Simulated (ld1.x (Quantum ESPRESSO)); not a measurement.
# Changing the settings of an ultrasoft potential for V, part 2 of 2

One potential is built and tested. Then one design choice at a time is changed, to learn what it costs or gains.

ld1.x (Quantum ESPRESSO) 7.5; first potential LDA (PZ), scalar-relativistic. The steps go on from the part before.

### Step 4. Scattering by logarithmic derivatives

Taken from the files of the generation run. The phase is arctan(r·u′/u) with u = r·R, unwrapped, with energies in Ry. A pole is an energy at which the radial function vanishes at the test radius. The pseudo phase is shifted by a multiple of π to meet the all-electron one at the reference energy. Levels narrower than the energy grid can be missing from the poles. The last column is the largest difference on the grid between −1 and +1 Ry.

```tsv
channel	radius (bohr)	reference (Ry)	poles AE	poles PS	window around the reference with phases within 0.05 rad (Ry)	largest difference near zero (rad)
s	3.84	-0.30	0.25, 3.68	0.25, 1.44, 3.73	below 1.3	0.000
p	3.84	-0.08	0.80, 4.31	0.79, 4.26	below 2.1	0.004
d	3.84	-0.19	-0.13, 1.85	-0.13, 1.85	below 3.2	0.000
```

Phases (rad) along the scan:

| E (Ry) | p AE | p PS | s AE | s PS |
| --- | --- | --- | --- | --- |
| -2.00 | 1.374 | 1.373 | 1.361 | 1.361 |
| -1.52 | 1.339 | 1.338 | 1.315 | 1.315 |
| -1.04 | 1.276 | 1.275 | 1.216 | 1.215 |
| -0.56 | 1.118 | 1.117 | 0.734 | 0.734 |
| -0.08 | 0.093 | 0.093 | -1.337 | -1.337 |
| 0.40 | -1.373 | -1.375 | -1.628 | -1.628 |
| 0.88 | -1.595 | -1.599 | -1.776 | -1.776 |
| 1.36 | -1.721 | -1.728 | -2.063 | -2.141 |
| 1.84 | -1.925 | -1.945 | -3.655 | -6.667 |
| 2.32 | -3.089 | -3.197 | -4.441 | -7.566 |
| 2.80 | -4.380 | -4.386 | -4.599 | -7.734 |
| 3.28 | -4.578 | -4.578 | -4.671 | -7.808 |
| 3.76 | -4.657 | -4.658 | -4.719 | -7.857 |
| 4.24 | -4.706 | -4.710 | -4.762 | -7.899 |
| 4.72 | -4.746 | -4.763 | -4.810 | -7.948 |

### Step 5. Cutoff and ghost test in a Bessel basis

A separate test, outside the generator: the pseudo-atom's Hamiltonian at the reference potential is diagonalised in spherical Bessel functions j_l(qr) that vanish at 20 bohr, with q² up to the cutoff.

All-electron valence levels (Ry): 4s -0.2975, 4p -0.0838, 3d -0.1931. The lowest levels of each channel (Ry) by cutoff; the last column sums, over occupied levels, occupation times the distance from the level at 400 Ry. A positive value at high cutoff is not a bound level.

| cutoff (Ry) | s #1 | p #1 | d #1 | f #1 | Σ f·Δε (mRy) |
| --- | --- | --- | --- | --- | --- |
| 8 | -0.2975 | -0.0837 | 0.0036 | 0.1053 | 786.7 |
| 12 | -0.2975 | -0.0837 | -0.1154 | 0.1053 | 310.8 |
| 18 | -0.2975 | -0.0837 | -0.1842 | 0.1053 | 35.4 |
| 21 | -0.2975 | -0.0837 | -0.1906 | 0.1053 | 9.8 |
| 25 | -0.2975 | -0.0837 | -0.1925 | 0.1053 | 2.4 |
| 35 | -0.2975 | -0.0837 | -0.1928 | 0.1053 | 0.9 |
| 45 | -0.2975 | -0.0837 | -0.1930 | 0.1053 | 0.2 |
| 400 | -0.2975 | -0.0837 | -0.1931 | 0.1053 | 0.0 |

The sum stays within 10 mRy from 21 Ry and within 1 mRy from 35 Ry. The sum leaves out empty levels, which can need more. Ghost test: no level below the all-electron spectrum of its channel (s, p, d, f tested).

### Step 6. Now with waves 4s channel at -0.19 Ry: rcut 2.30, rcutus 2.85 bohr

V.in

```
 &input
   title='V', zed=23., rel=1, dft='PZ', iswitch=3,
   config='[Ar] 3d4 4s1 4p0',
   nld=3, rlderiv=3.85, eminld=-2.0, emaxld=5.0, deld=0.02
 /
 &inputp
   pseudotype=3, tm=.true., lloc=-1, rcloc=1.95,
   nlcc=.true., new_core_ps=.true.,
   which_augfun='PSQ', rmatch_augfun=1.20,
   file_pseudopw='V.UPF', file_wfcaegen='ae.wfc', file_wfcncgen='nc.wfc', file_beta='beta', file_chi='chi', file_wfcusgen='us.wfc'
 /
6
4S  1  0   1.00   0.00  2.30  2.85  0.0
4S  1  0   0.00  -0.19  2.30  2.85  0.0
4P  2  1   0.00   0.00  2.70  3.55  0.0
4P  2  1   0.00   3.40  2.70  3.55  0.0
3D  3  2   4.00   0.00  1.60  2.05  0.0
3D  3  2   0.00   0.55  1.60  2.05  0.0
 &test
   configts(1)='3d4 4s1 4p0'
 /
```

Started as:

```console
$ ld1.x < V.in > V.out
```

What the program wrote to V.out (without the banner and most projector matrices):

```text
     Program LD1 v.7.5
     [... all-electron run as in step 2 ...]


     --------------------- Generating US pseudopotential ---------------------

      Generating local potential from pseudized AE potential:
      Matching radius rcloc =   1.9500

      Local pseudo, rcloc= 1.944 Estimated cut-off energy=     6.52 Ry

      Computing core charge for nlcc:

       r > 1.42 : true rho core
      Core charge pseudized with two Bessel functions
      Integrated core pseudo-charge :   9.35
      Wfc-us  4S rcutus= 2.828  Estimated cut-off energy=     5.53 Ry
      Wfc-us  4S rcutus= 2.828  Estimated cut-off energy=     5.70 Ry
      Wfc-us  4P rcutus= 3.541  Estimated cut-off energy=     5.87 Ry
      Wfc-us  4P rcutus= 3.541  Estimated cut-off energy=     6.76 Ry
      Wfc-us  3D rcutus= 2.043  Estimated cut-off energy=    27.55 Ry
      Wfc-us  3D rcutus= 2.043  Estimated cut-off energy=    41.64 Ry

     Q pseudized with Bessel functions
     Expected ecutrho=     267.9190 due to l1=  2   l2=  2

     ------------------- End of pseudopotential generation -------------------

     [... all-electron run as in step 2 ...]


     Computing logarithmic derivative in   3.84116
     Computing logarithmic derivative in   3.84116
     Computing the partial wave expansion
     R is outside the sphere for l=    0 j= 0.00
     R is outside the sphere for l=    0 j= 0.00
     R is outside the sphere for l=    1 j= 0.00
     R is outside the sphere for l=    1 j= 0.00
     R is outside the sphere for l=    2 j= 0.00
     R is outside the sphere for l=    2 j= 0.00

     ---------------------- Testing the pseudopotential ----------------------

     V
     scalar relativistic calculation

     atomic number is 23.00   valence charge is  5.00
     dft =PZ   lsd =0 sic =0 latt =0  beta=0.20 tr2=1.0E-14
     mesh =1181 r(mesh) = 100.93793 xmin = -7.00 dx = 0.01250

     n l     nl             e AE (Ry)        e PS (Ry)    De AE-PS (Ry)
     3 2     3D   1( 4.00)       -0.19306       -0.19306        0.00000
     1 0     4S   1( 1.00)       -0.29749       -0.29749        0.00000
     2 1     4P   1( 0.00)       -0.08375       -0.08375        0.00000

     eps = 4.1E-16  iter =  6

     Etot =   -1894.076606 Ry,    -947.038303 Ha,  -25770.225050 eV
     Etotps =   -26.836166 Ry,     -13.418083 Ha,    -365.124632 eV

     Ekin =       7.972932 Ry,       3.986466 Ha,     108.477261 eV
     Encl =     -32.679138 Ry,     -16.339569 Ha,    -444.622329 eV
     Ehrt =      11.993272 Ry,       5.996636 Ha,     163.176784 eV
     Ecxc =     -20.110843 Ry,     -10.055421 Ha,    -273.621957 eV
     (Ecc =     -14.173291 Ry,      -7.086645 Ha,    -192.837442 eV)
     Epseu=       5.987612 Ry,       2.993806 Ha,      81.465608 eV

     ---------------------- End of pseudopotential test ----------------------
```

Run time: 1.9 s. Hardware: 1 thread, shared host. This counts the later configuration tests of the new file too.

The new file went through the configuration test as well (its log is not shown).

1 test gave no usable energy difference; the test run stopped with "negative rho".

Energies count from the reference configuration 3d4 4s1 4p0; the error is all-electron less pseudo. Spin-polarised rows fill open shells by Hund's rule and count from the unpolarised reference. A star marks tests that logged a warning.

| valence configuration | charge | ΔE all-electron (eV) | error AE − PS (meV) |
| --- | --- | --- | --- |
| 3d3 4s2 4p0 | 0 | -0.541 | -66 |
| 3d3 4s1 4p0 | +1 | 7.400 | -77 |
| 3d3 4s0 4p0 | +2 | 21.945 | -126 |
| 3d3 4s1.5 4p0 | +0.5 | 2.639 | -68 |
| 3d2 4s0 4p0 * | +3 | 51.104 | -1136 |
| 3d3 4s0 4p1 | +1 | 11.577 | -88 |
| 3d3.5 4s1.5 4p0 | 0 | -0.514 | -13 |
| 3d4 4s1 4p0 (spin-polarised) | 0 | -3.135 | +42 |

Compared with the first run, the loose cutoff stays at 21 Ry, the largest error in the tests that it solved is -1136 meV (3d2 4s0 4p0) and there is no bound ghost.

### Step 7. Variant: waves 4s channel at 6.03 Ry: rcut 2.30, rcutus 2.85 bohr

Edit V.in of step 6 so:

```diff
@@ -13,3 +13,3 @@
 4S  1  0   1.00   0.00  2.30  2.85  0.0
-4S  1  0   0.00  -0.19  2.30  2.85  0.0
+4S  1  0   0.00   6.03  2.30  2.85  0.0
 4P  2  1   0.00   0.00  2.70  3.55  0.0
```

Started as:

```console
$ ld1.x < V.in > V.out
```

What the program wrote to V.out (without the banner and most projector matrices):

```text
     Program LD1 v.7.5
     [... all-electron run as in step 2 ...]


     --------------------- Generating US pseudopotential ---------------------

      Generating local potential from pseudized AE potential:
      Matching radius rcloc =   1.9500

      Local pseudo, rcloc= 1.944 Estimated cut-off energy=     6.52 Ry

      Computing core charge for nlcc:

       r > 1.42 : true rho core
      Core charge pseudized with two Bessel functions
      Integrated core pseudo-charge :   9.35
      Wfc-us  4S rcutus= 2.828  Estimated cut-off energy=     5.53 Ry
      Wfc-us  4S rcutus= 2.828  Estimated cut-off energy=     7.33 Ry
      Wfc-us  4P rcutus= 3.541  Estimated cut-off energy=     5.87 Ry
      Wfc-us  4P rcutus= 3.541  Estimated cut-off energy=     6.76 Ry
      Wfc-us  3D rcutus= 2.043  Estimated cut-off energy=    27.55 Ry
      Wfc-us  3D rcutus= 2.043  Estimated cut-off energy=    41.64 Ry

     Q pseudized with Bessel functions
     Expected ecutrho=     267.9190 due to l1=  2   l2=  2

     ------------------- End of pseudopotential generation -------------------

     [... all-electron run as in step 2 ...]


     Computing logarithmic derivative in   3.84116
     Computing logarithmic derivative in   3.84116
     Computing the partial wave expansion
     R is outside the sphere for l=    0 j= 0.00
     R is outside the sphere for l=    0 j= 0.00
     R is outside the sphere for l=    1 j= 0.00
     R is outside the sphere for l=    1 j= 0.00
     R is outside the sphere for l=    2 j= 0.00
     R is outside the sphere for l=    2 j= 0.00

     ---------------------- Testing the pseudopotential ----------------------

     V
     scalar relativistic calculation

     atomic number is 23.00   valence charge is  5.00
     dft =PZ   lsd =0 sic =0 latt =0  beta=0.20 tr2=1.0E-14
     mesh =1181 r(mesh) = 100.93793 xmin = -7.00 dx = 0.01250

     n l     nl             e AE (Ry)        e PS (Ry)    De AE-PS (Ry)
     3 2     3D   1( 4.00)       -0.19306       -0.19306        0.00000
     1 0     4S   1( 1.00)       -0.29749       -0.29749        0.00000
     2 1     4P   1( 0.00)       -0.08375       -0.08375        0.00000

     eps = 2.2E-16  iter =  6

     Etot =   -1894.076606 Ry,    -947.038303 Ha,  -25770.225050 eV
     Etotps =   -26.836165 Ry,     -13.418083 Ha,    -365.124632 eV

     Ekin =       7.972932 Ry,       3.986466 Ha,     108.477261 eV
     Encl =     -32.679138 Ry,     -16.339569 Ha,    -444.622329 eV
     Ehrt =      11.993272 Ry,       5.996636 Ha,     163.176784 eV
     Ecxc =     -20.110843 Ry,     -10.055421 Ha,    -273.621957 eV
     (Ecc =     -14.173291 Ry,      -7.086645 Ha,    -192.837442 eV)
     Epseu=       5.987612 Ry,       2.993806 Ha,      81.465608 eV

     ---------------------- End of pseudopotential test ----------------------
```

Wall time 1.9 s (1 thread, shared host). (Generation and the later configuration tests together.)

The new file went through the configuration test as well (its log is not shown).

The tests as a table, with energies relative to 3d4 4s1 4p0. Spin-polarised rows fill open shells by Hund's rule and count from the unpolarised reference. A star marks tests that logged a warning.

| valence configuration | charge | ΔE all-electron (eV) | error AE − PS (meV) |
| --- | --- | --- | --- |
| 3d3 4s2 4p0 | 0 | -0.541 | -79 |
| 3d3 4s1 4p0 | +1 | 7.400 | -84 |
| 3d3 4s0 4p0 | +2 | 21.945 | -126 |
| 3d3 4s1.5 4p0 | +0.5 | 2.639 | -79 |
| 3d2 4s0 4p0 * | +3 | 51.104 | -1136 |
| 3d3 4s0 4p1 | +1 | 11.577 | -88 |
| 3d3.5 4s1.5 4p0 | 0 | -0.514 | -14 |
| 3d4 4s1 4p0 (spin-polarised) | 0 | -3.135 | +42 |
| 3d3 4s2 4p0 (spin-polarised) | 0 | -2.170 | -28 |

Compared with the first run, the largest error in the tests that it solved is -1136 meV (3d2 4s0 4p0) and the overlap operator is not positive definite.

### Step 8. All runs side by side

What follows sums up all 2 parts.

Cutoffs, loose and tight: the cutoffs (Ry, on a coarse ladder) from which the occupation-weighted sum of valence levels, in a spherical-Bessel basis at the reference potential, stays within 10 and 1 mRy of its value at 400 Ry; empty and scattering waves don't count. The number of plane waves in a given cell goes as the cutoff to the power 3/2; it is given for the loose cutoff, relative to the first potential. Test errors are all-electron less pseudo. The phase difference is the largest within 1 Ry of zero, over the channels with partial waves. A dash means not determined. The table holds 7 more runs of the series, not printed above.

```csv
change,outcome,"cutoff, loose","cutoff, tight","plane waves, relative",bound ghosts,largest test error (meV),phase difference near zero (rad),lowest overlap eigenvalue (Bessel basis)
first potential,generated,21 Ry,35 Ry,1.00,none,-1136 (1 test unsolved),0.004,0.302
"waves 4s channel at -0.19 Ry: rcut 2.30, rcutus 2.85 bohr",generated,21 Ry,35 Ry,1.00,none,-1136 (1 test unsolved),0.004,0.302
"waves 4s channel at 6.03 Ry: rcut 2.30, rcutus 2.85 bohr","generated, overlap not positive",–,–,–,not determined,-1136,0.004,-0.000
"waves 4s channel at -0.1 Ry: rcut 2.30, rcutus 2.85 bohr",generated,21 Ry,35 Ry,1.00,none,-1136 (1 test unsolved),0.004,0.302
"waves 4s channel at 0.05 Ry: rcut 2.30, rcutus 2.85 bohr",generated,21 Ry,35 Ry,1.00,none,-1136 (1 test unsolved),0.004,0.302
"waves 4s channel at 0.23 Ry: rcut 2.30, rcutus 2.85 bohr",generated,21 Ry,35 Ry,1.00,none,-1136 (1 test unsolved),0.004,0.302
"waves 4s channel at 0.69 Ry: rcut 2.30, rcutus 2.85 bohr",generated,21 Ry,35 Ry,1.00,none,-1136 (1 test unsolved),0.004,0.302
"waves 4s channel at 1.26 Ry: rcut 2.30, rcutus 2.85 bohr",generated,21 Ry,35 Ry,1.00,none,-1136 (1 test unsolved),0.004,0.302
"waves 4s channel at 2.04 Ry: rcut 2.30, rcutus 2.85 bohr",generated,21 Ry,35 Ry,1.00,none,-1136 (1 test unsolved),0.004,0.302
"waves 4s channel at 3.7 Ry: rcut 2.30, rcutus 2.85 bohr",generated,21 Ry,35 Ry,1.00,none,-1136 (1 test unsolved),0.004,0.302
```

**Reading.** 

The first potential by itself. The worst unpolarised test, 3d2 4s0 4p0, is off by 1136 meV on 51.1 eV; by total energies transferability rates as poor. That test lies far up in energy; among those under 40 eV, nearer to bonding, the largest error is 126 meV. By its cutoff, 21 Ry for the looser tolerance, it is soft on the atom at that tolerance. The slowest occupied level is 3d: taken alone it needs 25 Ry to come within 1 mRy, against 6 Ry or less for 4s.
